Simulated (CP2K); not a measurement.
**PBE/TZV2P-MOLOPT-PBE-GTH (core potential) run of C3H5Ga (SMILES C#[C][GaH][CH3])**

What is the energy change on altering one bond length of C3H5Ga at PBE/TZV2P-MOLOPT-PBE-GTH (core potential)? 

Program for the calculation: CP2K 2026.2.

## Step 1: The system as given

C3H5Ga: 9 atoms, total charge 0, spin state singlet. SMILES: `C#[C][GaH][CH3]`. The coordinates come from a PBE0-D4/def2-TZVP relaxation.

Bond lengths: C1–C2 1.210 Å, C2–Ga3 1.925 Å, Ga3–C4 1.958 Å, C1–H5 1.066 Å, Ga3–H6 1.564 Å, C4–H7 1.093 Å, C4–H8 1.090 Å, C4–H9 1.094 Å. Some angles: C1–C2–Ga3 179.3°, C2–Ga3–C4 117.4°, C2–C1–H5 179.8°, C2–Ga3–H6 117.1°, C4–Ga3–H6 125.5°, Ga3–C4–H7 109.9°, Ga3–C4–H8 112.6°, Ga3–C4–H9 109.4°, H7–C4–H8 109.1°, H7–C4–H9 106.9°.

## Step 2: A single-point energy at PBE/TZV2P-MOLOPT-PBE-GTH (core potential)

Contents of qs.inp:

```
&FORCE_EVAL
   METHOD Quickstep
   &DFT
      BASIS_SET_FILE_NAME BASIS_MOLOPT_UZH
      POTENTIAL_FILE_NAME POTENTIAL_UZH
      # Quickstep
      &QS
         METHOD GPW
         EPS_DEFAULT 1.0E-10
      &END QS
      &MGRID
         CUTOFF 400
         REL_CUTOFF 50
         NGRIDS 4
      &END MGRID
      &POISSON
         PERIODIC NONE
         POISSON_SOLVER MULTIPOLE
      &END POISSON
      # SCF settings
      &SCF
         SCF_GUESS ATOMIC
         EPS_SCF 1.0E-06
         MAX_SCF 80
         ADDED_MOS 10
         &DIAGONALIZATION
            ALGORITHM STANDARD
         &END DIAGONALIZATION
         &MIXING
            METHOD BROYDEN_MIXING
            ALPHA 0.3
            NBUFFER 8
         &END MIXING
      &END SCF
      &XC
         &XC_FUNCTIONAL PBE
         &END XC_FUNCTIONAL
      &END XC
      &PRINT
         &MOMENTS
            PERIODIC F
            REFERENCE COM
            MAX_MOMENT 1
         &END MOMENTS
         &MO ON
            ENERGIES T
            OCCUPATION_NUMBERS T
            NDIGITS 6
            &EACH
               QS_SCF 0
            &END EACH
            ADD_LAST NUMERIC
         &END MO
         &HIRSHFELD OFF
         &END HIRSHFELD
      &END PRINT
   &END DFT
   &SUBSYS
      &CELL
         ABC 10.9 10.7 12.1
         PERIODIC NONE
      &END CELL
      &COORD
         C      6.892350     6.213850     4.464350
         C      6.343650     6.142250     5.540250
         Ga     5.462450     6.008250     7.246750
         C      4.357550     4.424550     7.569450
         H      7.377350     6.280150     3.516950
         H      5.686250     7.180150     8.258550
         H      4.942250     3.519850     7.385150
         H      3.958450     4.390750     8.583050
         H      3.522650     4.413550     6.863050
      &END COORD
      &KIND C
         BASIS_SET TZV2P-MOLOPT-PBE-GTH-q4
         POTENTIAL GTH-PBE-q4
      &END KIND
      &KIND Ga
         BASIS_SET TZV2P-MOLOPT-PBE-GTH-q13
         POTENTIAL GTH-PBE-q13
      &END KIND
      &KIND H
         BASIS_SET TZV2P-MOLOPT-PBE-GTH-q1
         POTENTIAL GTH-PBE-q1
      &END KIND
   &END SUBSYS
&END FORCE_EVAL

&GLOBAL
   PROJECT qs
   RUN_TYPE ENERGY
   PRINT_LEVEL MEDIUM
&END GLOBAL
```

The run is started by

```bash
$ OMP_NUM_THREADS=1 cp2k.psmp qs.inp > qs.out
```

The log of the run:

```text
CP2K| version string:                                       CP2K version 2026.2
[...]
 GLOBAL| Method name                                                        CP2K
[...]
 GLOBAL| Run type                                                         ENERGY
[...]
 DFT| Spin restricted Kohn-Sham (RKS) calculation                            RKS
 DFT| Multiplicity                                                             1
[...]
 DFT| Charge                                                                   0
[...]
 FUNCTIONAL| PBE:
 QS| Method:                                                                 GPW
[...]
 QS| Density cutoff [a.u.]:                                                200.0
[...]
 QS| Relative density cutoff [a.u.]:                                        25.0
[...]
                             - Atoms:                                          9
[...]
                             - Spherical basis functions:                    198
[...]
 Number of electrons:                                                         30
[...]
     1 NoMix/Diag. 0.30E+00    1.6     1.24614930       -93.8433317116 -9.38E+01
[...]
    26 Broy./Diag. 0.30E+00    2.1     0.00000069       -94.5103344296  1.09E-07
  *** SCF run converged in    26 steps ***
[...]
  Overlap energy of the core charge distribution:               0.00001420561300
  Self energy of the core charge distribution:               -144.32054696494285
  Core Hamiltonian energy:                                     44.00120327010708
  Hartree energy:                                              22.87358187427476
  Exchange-correlation energy:                                -17.06458681460481
  Total energy:                                               -94.51033442955281
[...]
                     Mulliken Population Analysis
 #  Atom  Element  Kind  Atomic population                           Net charge
       1     C        1          4.193755                             -0.193755
       2     C        1          4.039528                             -0.039528
       3     Ga       2         12.767593                              0.232407
       4     C        1          3.966058                              0.033942
       5     H        3          0.957477                              0.042523
       6     H        3          1.065959                             -0.065959
       7     H        3          1.003025                             -0.003025
       8     H        3          1.001117                             -0.001117
       9     H        3          1.005488                             -0.005488
 # Total charge                             30.000000                 -0.000000
[...]
  Dipole moment [Debye]
    X= -0.4445722E+00 Y= -0.6507276E+00 Z=  0.7274679E-01  Total=      0.7914436
 ENERGY| Total FORCE_EVAL ( QS ) energy [hartree]            -94.510334429552813
[...]
```

Wall time 54 s (1 thread of Arm Neoverse V2, shared host); peak memory 1.9 GiB.

## Step 3: The distorted shape

Contents of mol.inp:

```
&GLOBAL
  PROJECT mol
  RUN_TYPE ENERGY
  PRINT_LEVEL MEDIUM
&END GLOBAL
&FORCE_EVAL
  METHOD QS
  &DFT
    BASIS_SET_FILE_NAME BASIS_MOLOPT_UZH
    POTENTIAL_FILE_NAME POTENTIAL_UZH
    CHARGE 0
    MULTIPLICITY 1
    &QS
      METHOD GPW
      EPS_DEFAULT 1.0E-10
    &END QS
    ! real-space grids
    &MGRID
      CUTOFF 400
      REL_CUTOFF 50
      NGRIDS 4
    &END MGRID
    &POISSON
      PERIODIC NONE
      POISSON_SOLVER MULTIPOLE
    &END POISSON
    &SCF
      SCF_GUESS ATOMIC
      EPS_SCF 1.0E-06
      MAX_SCF 80
      ADDED_MOS 3
      &DIAGONALIZATION
        ALGORITHM STANDARD
      &END DIAGONALIZATION
      &MIXING
        METHOD BROYDEN_MIXING
        ALPHA 0.3
        NBUFFER 8
      &END MIXING
    &END SCF
    &XC
      &XC_FUNCTIONAL PBE
      &END XC_FUNCTIONAL
    &END XC
    ! extra output
    &PRINT
      &MOMENTS
        PERIODIC F
        REFERENCE COM
        MAX_MOMENT 1
      &END MOMENTS
      &MO ON
        ENERGIES T
        OCCUPATION_NUMBERS T
        NDIGITS 6
        &EACH
          QS_SCF 0
        &END EACH
        ADD_LAST NUMERIC
      &END MO
      &HIRSHFELD OFF
      &END HIRSHFELD
    &END PRINT
  &END DFT
  ! structure
  &SUBSYS
    &CELL
      ABC [angstrom] 10.9 11.7 12.1
      PERIODIC NONE
    &END CELL
    &COORD
      UNIT bohr
      C      1.5061968     3.5951359    -3.6236160
      C      0.4693040     3.4598315    -1.5904596
      Ga    -1.1959226     3.2066082     1.6343580
      C     -3.2838810     0.2138490     2.2441726
      H      2.4227139     3.7204248    -5.4139425
      H     -0.7730019     5.4211783     3.5463829
      H     -0.8530224    -3.5473939     1.4779548
      H     -4.0380707     0.1499762     4.1595990
      H     -4.8616134     0.1930620     0.9092701
    &END COORD
    &TOPOLOGY
      &CENTER_COORDINATES
      &END CENTER_COORDINATES
    &END TOPOLOGY
    &KIND C
      BASIS_SET TZV2P-MOLOPT-PBE-GTH-q4
      POTENTIAL GTH-PBE-q4
    &END KIND
    &KIND Ga
      BASIS_SET TZV2P-MOLOPT-PBE-GTH-q13
      POTENTIAL GTH-PBE-q13
    &END KIND
    &KIND H
      BASIS_SET TZV2P-MOLOPT-PBE-GTH-q1
      POTENTIAL GTH-PBE-q1
    &END KIND
  &END SUBSYS
&END FORCE_EVAL
```

The run is started by

```bash
$ OMP_NUM_THREADS=1 cp2k.psmp -i mol.inp -o mol.out
```

The log of the run:

```text
CP2K| version string:                                       CP2K version 2026.2
[...]
 GLOBAL| Method name                                                        CP2K
[...]
 GLOBAL| Run type                                                         ENERGY
[...]
 DFT| Spin restricted Kohn-Sham (RKS) calculation                            RKS
 DFT| Multiplicity                                                             1
[...]
 DFT| Charge                                                                   0
[...]
 FUNCTIONAL| PBE:
 QS| Method:                                                                 GPW
[...]
 QS| Density cutoff [a.u.]:                                                200.0
[...]
 QS| Relative density cutoff [a.u.]:                                        25.0
[...]
                             - Atoms:                                          9
[...]
                             - Spherical basis functions:                    198
[...]
 Number of electrons:                                                         30
[...]
     1 NoMix/Diag. 0.30E+00    1.6     1.22310359       -93.7150351431 -9.37E+01
[...]
    24 Broy./Diag. 0.30E+00    2.2     0.00000092       -94.3451321551 -7.89E-07
  *** SCF run converged in    24 steps ***
[...]
  Overlap energy of the core charge distribution:               0.00001390780070
  Self energy of the core charge distribution:               -144.32054696494285
  Core Hamiltonian energy:                                     43.63628066970454
  Hartree energy:                                              23.20900042664867
  Exchange-correlation energy:                                -16.86988019428697
  Total energy:                                               -94.34513215507589
[...]
                     Mulliken Population Analysis
 #  Atom  Element  Kind  Atomic population                           Net charge
       1     C        1          4.188408                             -0.188408
       2     C        1          4.031487                             -0.031487
       3     Ga       2         12.810433                              0.189567
       4     C        1          3.983946                              0.016054
       5     H        3          0.955733                              0.044267
       6     H        3          1.060354                             -0.060354
       7     H        3          1.005143                             -0.005143
       8     H        3          0.980625                              0.019375
       9     H        3          0.983872                              0.016128
 # Total charge                             30.000000                 -0.000000
[...]
  Dipole moment [Debye]
    X= -0.8575237E+00 Y=  0.4495177E+00 Z=  0.1744369E+00  Total=      0.9837892
 ENERGY| Total FORCE_EVAL ( QS ) energy [hartree]            -94.345132155075888
[...]
```

Run time: 53 s. Hardware: 1 thread of Arm Neoverse V2, shared host; peak memory 2 GiB.

## Step 4: What came out

At PBE/TZV2P-MOLOPT-PBE-GTH (core potential):

| quantity | value |
| --- | --- |
| first shape: total energy | -94.51033 Eh |
| first shape: dipole moment | 0.79 D |
| first shape: HOMO energy | -6.50 eV |
| first shape: LUMO energy | -2.37 eV |
| first shape: HOMO–LUMO gap | 4.12 eV |
| distorted shape: total energy | -94.34513 Eh |
| distorted shape: dipole moment | 0.98 D |
| distorted shape: HOMO energy | -6.48 eV |
| distorted shape: LUMO energy | -4.34 eV |
| distorted shape: HOMO–LUMO gap | 2.15 eV |
| energy change with the C4–H7 bond stretched from 1.093 to 2.404 Å | 4.495 eV |

**Reading.** One bond (distorted shape) is far stretched, which a spin-restricted single reference describes badly; a broken-symmetry solution may lie lower. With the C4–H7 bond stretched from 1.093 to 2.404 Å the energy rises by 4.50 eV (104 kcal/mol). The first shape isn't relaxed at this level, so the change isn't measured from a minimum. A restricted reference can't describe the breaking bond well at this length.
